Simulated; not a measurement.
# CH3F3Si (SMILES C[Si](F)(F)F) at B3LYP/6-31G(d) (spherical functions)

We compute a single-point energy of CH3F3Si. 

The calculation is run with an electronic-structure code.

## 1. The molecule

CH3F3Si: 8 atoms, total charge 0, spin state singlet. As SMILES, `C[Si](F)(F)F`. Geometry: relaxed at PBE0-D4/def2-TZVP.

Bond lengths: C1–Si2 1.828 Å, Si2–F3 1.579 Å, Si2–F4 1.579 Å, Si2–F5 1.579 Å, C1–H6 1.092 Å, C1–H7 1.092 Å, C1–H8 1.092 Å. Some angles: C1–Si2–F3 111.8°, C1–Si2–F4 111.8°, C1–Si2–F5 111.8°, F3–Si2–F4 107.1°, F3–Si2–F5 107.1°, F4–Si2–F5 107.1°, Si2–C1–H6 110.5°, Si2–C1–H7 110.5°, Si2–C1–H8 110.5°, H6–C1–H7 108.4°.

## 2. The energy at B3LYP/6-31G(d) (spherical functions)

run.yaml

```yaml
crystal:
  periodic: [false, false, false]
  atoms:
    - {symbol: C, position_ang: [-0.805300, -0.182700, 0.524000]}
    - {symbol: Si, position_ang: [0.702800, 0.141500, -0.456400]}
    - {symbol: F, position_ang: [1.973400, -0.547200, 0.179200]}
    - {symbol: F, position_ang: [0.569400, -0.403000, -1.932400]}
    - {symbol: F, position_ang: [1.014000, 1.686000, -0.557800]}
    - {symbol: H, position_ang: [-1.002200, -1.255200, 0.579500]}
    - {symbol: H, position_ang: [-0.690300, 0.199900, 1.540100]}
    - {symbol: H, position_ang: [-1.669800, 0.303700, 0.067900]}
basis:
  gaussian:
    orbitals: 6-31G_st_-spherical.json
total_charge: 0
hamiltonian:
  xc: {name: B3LYP}
accuracy: high
output: {orbitals: {seedname: orbitals}}
```

The basis set 6-31G* is read from a file made from the Basis Set Exchange's data (not shown).

On the command line:

```console
$ dft run run.yaml --threads 1 --pin off --max-ram 3480MiB --events-out events.jsonl --progress --plain --runs-dir runs
```

Standard output:

```text
Warning: RAYON_NUM_THREADS=1 ignored (pool sized by the plan → 1); use --threads N
Functional definition: B3LYP
  name "B3LYP"
  parameter a0 = 0.2
  parameter ax = 0.72
  parameter ac = 0.81
  exchange = (1 - a0 - ax)*slater_x + ax*b88_x + a0*exact_x
  correlation = (1 - ac)*vwn_rpa_c + ac*lyp_c
1788 factors; integrals over basis functions are off by at most 3.9e-9 eV
mean field evaluation 1: about -17112.8868 eV, gradient 6.1e1 eV
mean field evaluation 2: about -17109.4779 eV, gradient 7.6e1 eV
mean field evaluation 4: about -17119.3813 eV, gradient 1.4e0 eV
mean field evaluation 8: about -17119.5523 eV, gradient 2.7e-2 eV
mean field evaluation 16: about -17119.5523 eV, gradient 6.2e-7 eV
mean field -17119.55232351 eV, -629.1319438398 hartree, gradient 2.7e-8 eV, S^2 0.000000; 0 other end points of the search recorded, 0 dependent functions left out
reference -17119.55236029 eV, -629.1319451913 hartree; 25, 25 occupied and 55, 55 virtual orbitals, 1788 factors
Total energy: -17119.55236029 eV, -629.1319451913 hartree
```

Run time: 7.5 s. Hardware: 1 thread of Arm Neoverse V1, shared host; peak memory 0.26 GiB.

## 3. What came out

Level: B3LYP/6-31G* (spherical functions).

| quantity | value |
| --- | --- |
| total energy | -629.13195 Eh |
| HOMO energy | -9.91 eV |
| LUMO energy | 1.37 eV |
| HOMO–LUMO gap | 11.28 eV |
